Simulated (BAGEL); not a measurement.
**SiHOF2 (SMILES O[Si](F)F) at UHF/6-311+G(d,p) (density fitting with qzvpp-jkfit)**

Aim: the energy change on altering one bond length of SiHOF2 at UHF/6-311+G** (density fitting with qzvpp-jkfit), from 2 runs. 

Program for the calculation: BAGEL 1.2.2.

3 further runs of the same task are left out: 2 that didn't finish, 1 set aside as unsound or not needed.

## 1. The structure to begin with

The species is SiHOF2 (5 atoms), meant as a doublet with charge 0. SMILES: `O[Si](F)F`. The coordinates come from a PBE0-D4/def2-TZVP relaxation. This is one conformer, not always the lowest.

Bond lengths: O1–Si2 1.627 Å, Si2–F3 1.584 Å, Si2–F4 1.592 Å, O1–H5 0.959 Å. Angles: O1–Si2–F3 105.6°, O1–Si2–F4 111.0°, F3–Si2–F4 107.4°, Si2–O1–H5 118.5°.

## 2. The energy at UHF/6-311+G(d,p) (density fitting with qzvpp-jkfit)

Input file calc.json:

```json
{ "bagel": [

{
  "title": "molecule",
  "basis": "6-311+gss.json",
  "df_basis": "qzvpp-jkfit",
  "angstrom": true,
  "geometry": [
    { "atom": "O", "xyz": [    0.144800,    1.087900,   -0.214100 ] },
    { "atom": "Si", "xyz": [   -0.086900,   -0.365800,    0.478600 ] },
    { "atom": "F", "xyz": [    1.362100,   -0.934000,    0.772500 ] },
    { "atom": "F", "xyz": [   -0.797000,   -1.371300,   -0.531000 ] },
    { "atom": "H", "xyz": [   -0.623100,    1.583200,   -0.506000 ] }
  ]
},
{
  "title": "uhf",
  "nopen": 1
},
{
  "title": "print",
  "file": "orbitals.molden",
  "orbitals": true
}

]}
```

The basis set 6-311+G** is read from a file made from the Basis Set Exchange's data (not shown).

Launch:

```console
$ BAGEL_NUM_THREADS=1 BAGEL calc.json > calc.out
```

The log of the run:

```text
* using 1 threads per process

  ===============================================================
  ===============================================================

  *** Geometry ***

  { "atom" : "O", "xyz" : [      0.273632,      2.055833,     -0.404590 ] },
  { "atom" : "Si", "xyz" : [     -0.164217,     -0.691262,      0.904423 ] },
  { "atom" : "F", "xyz" : [      2.573996,     -1.765004,      1.459813 ] },
  { "atom" : "F", "xyz" : [     -1.506112,     -2.591381,     -1.003445 ] },
  { "atom" : "H", "xyz" : [     -1.177488,      2.991814,     -0.956201 ] },

  Number of auxiliary basis functions:      377

  Since a DF basis is specified, we compute 2- and 3-index integrals:
    o Being stored without compression. Storage requirement is 0.031 GB

  Number of basis functions:      102
  Number of electrons      :       41

    * METHOD: MOLECULE                             0.13

  *** Open-shell HF ***

  === Nuclear Repulsion ===
   177.1092874615

      * DIIS with orbital gradients will be used.

  === UHF iteration (6-311+gss.json) ===
      0       -562.95609783          0.07784251           0.09
      1       -563.24183577          0.05806085           0.09
      2       -563.37714364          0.03784034           0.09
      3       -563.47437845          0.00138411           0.09
      4       -563.47534637          0.00061705           0.10
      5       -563.47547359          0.00023733           0.09
      6       -563.47550432          0.00006114           0.09
      7       -563.47551009          0.00002026           0.09
      8       -563.47551122          0.00000887           0.09
      9       -563.47551145          0.00000374           0.09
     10       -563.47551148          0.00000152           0.09
     11       -563.47551148          0.00000052           0.09
     12       -563.47551148          0.00000027           0.09
     13       -563.47551148          0.00000014           0.10
     14       -563.47551148          0.00000006           0.10
     15       -563.47551148          0.00000003           0.09
     16       -563.47551148          0.00000002           0.09
     17       -563.47551148          0.00000001           0.09
    * SCF iteration converged.

    * S^2 (UHF) is 0.7526

    * Permanent dipole moment:
           (    0.933070,    -0.685162,    -0.230010) a.u.

    * METHOD: UHF                                  1.84

    * METHOD: PRINT                                0.02

  ===============================================================
```

Wall time 2.2 s (1 thread of Arm Neoverse V2, shared host).

## 3. The distorted shape

Input file calc.json:

```json
{ "bagel" : [

{
  "title" : "molecule",
  "basis" : "6-311+gss.json",
  "df_basis" : "qzvpp-jkfit",
  "angstrom" : "true",
  "geometry" : [
    { "atom" : "O", "xyz" : [   -0.579707,    1.372003,   -0.361051 ] },
    { "atom" : "Si", "xyz" : [   -0.811407,   -0.081697,    0.331649 ] },
    { "atom" : "F", "xyz" : [    1.362100,   -0.934000,    0.772500 ] },
    { "atom" : "F", "xyz" : [   -1.521507,   -1.087197,   -0.677951 ] },
    { "atom" : "H", "xyz" : [   -1.347607,    1.867303,   -0.652951 ] }
  ]
},
{
  "title" : "uhf",
  "nopen" : 1
},
{
  "title" : "print",
  "file" : "orbitals.molden",
  "orbitals" : "true"
}

]}
```

The basis set 6-311+G** is read from a file made from the Basis Set Exchange's data (not shown).

Launch:

```console
$ BAGEL_NUM_THREADS=1 BAGEL calc.json > calc.out
```

The log of the run:

```text
* using 1 threads per process

  ===============================================================
  ===============================================================

  *** Geometry ***

  { "atom" : "O", "xyz" : [     -1.095487,      2.592710,     -0.682288 ] },
  { "atom" : "Si", "xyz" : [     -1.533337,     -0.154385,      0.626726 ] },
  { "atom" : "F", "xyz" : [      2.573996,     -1.765004,      1.459813 ] },
  { "atom" : "F", "xyz" : [     -2.875232,     -2.054505,     -1.281142 ] },
  { "atom" : "H", "xyz" : [     -2.546608,      3.528691,     -1.233899 ] },

  Number of auxiliary basis functions:      377

  Since a DF basis is specified, we compute 2- and 3-index integrals:
    o Being stored without compression. Storage requirement is 0.031 GB

  Number of basis functions:      102
  Number of electrons      :       41

    * METHOD: MOLECULE                             0.12

  *** Open-shell HF ***

  === Nuclear Repulsion ===
   156.2988598236

      * DIIS with orbital gradients will be used.

  === UHF iteration (6-311+gss.json) ===
      0       -562.73350570          0.08218267           0.10
      1       -562.85636600          0.07907730           0.10
      2       -563.05239727          0.06067156           0.10
      3       -563.34177652          0.00277251           0.09
      4       -563.34505363          0.00146173           0.10
      5       -563.34631650          0.00082315           0.10
      6       -563.34738060          0.00049602           0.10
      7       -563.34814807          0.00049111           0.10
      8       -563.34870476          0.00048768           0.09
      9       -563.34929143          0.00048111           0.10
     10       -563.35003581          0.00049319           0.10
     11       -563.35013940          0.00048306           0.10
     12       -563.34889122          0.00050576           0.10
     13       -563.35222687          0.00054767           0.10
     14       -563.35334397          0.00058302           0.10
     15       -563.35342053          0.00065441           0.10
     16       -563.35409179          0.00048608           0.09
     17       -563.35356804          0.00034792           0.09
     18       -563.35438093          0.00056790           0.10
     19       -563.35452351          0.00019968           0.10
     20       -563.35466239          0.00009700           0.10
     21       -563.35467100          0.00007933           0.10
     22       -563.35467903          0.00006786           0.10
     23       -563.35469008          0.00005243           0.10
     24       -563.35470676          0.00001939           0.10
     25       -563.35470791          0.00000725           0.10
     26       -563.35470801          0.00000219           0.09
     27       -563.35470803          0.00000116           0.09
     28       -563.35470803          0.00000071           0.10
     29       -563.35470803          0.00000031           0.10
     30       -563.35470803          0.00000022           0.10
     31       -563.35470803          0.00000018           0.10
     32       -563.35470803          0.00000013           0.09
     33       -563.35470803          0.00000008           0.10
     34       -563.35470803          0.00000005           0.10
     35       -563.35470803          0.00000004           0.10
     36       -563.35470803          0.00000003           0.10
     37       -563.35470803          0.00000002           0.10
     38       -563.35470803          0.00000002           0.09
     39       -563.35470803          0.00000001           0.09
    * SCF iteration converged.

    * S^2 (UHF) is 0.9673

    * Permanent dipole moment:
           (    1.458127,    -0.933222,    -0.030896) a.u.

    * METHOD: UHF                                  4.01

    * METHOD: PRINT                                0.02

  ===============================================================
```

It took 4.5 s on 1 thread of Arm Neoverse V2, shared host.

## 4. Summary of results

Level: UHF/6-311+G** (density fitting with qzvpp-jkfit).

| quantity | value |
| --- | --- |
| first shape: total energy | -563.47551 Eh |
| first shape: dipole moment | 3.00 D |
| first shape: ⟨S²⟩ | 0.753 |
| distorted shape: total energy | -563.35471 Eh |
| distorted shape: dipole moment | 4.40 D |
| distorted shape: ⟨S²⟩ | 0.967 |
| energy change with the Si2–F3 bond stretched from 1.584 to 2.376 Å | 3.287 eV |

With the Si2–F3 bond stretched from 1.584 to 2.376 Å the energy rises by 3.29 eV (76 kcal/mol). The first shape isn't relaxed at this level, so the change isn't measured from a minimum. ⟨S²⟩ (distorted shape) is 0.97 where a pure doublet has 0.75: the reference is spin-contaminated.
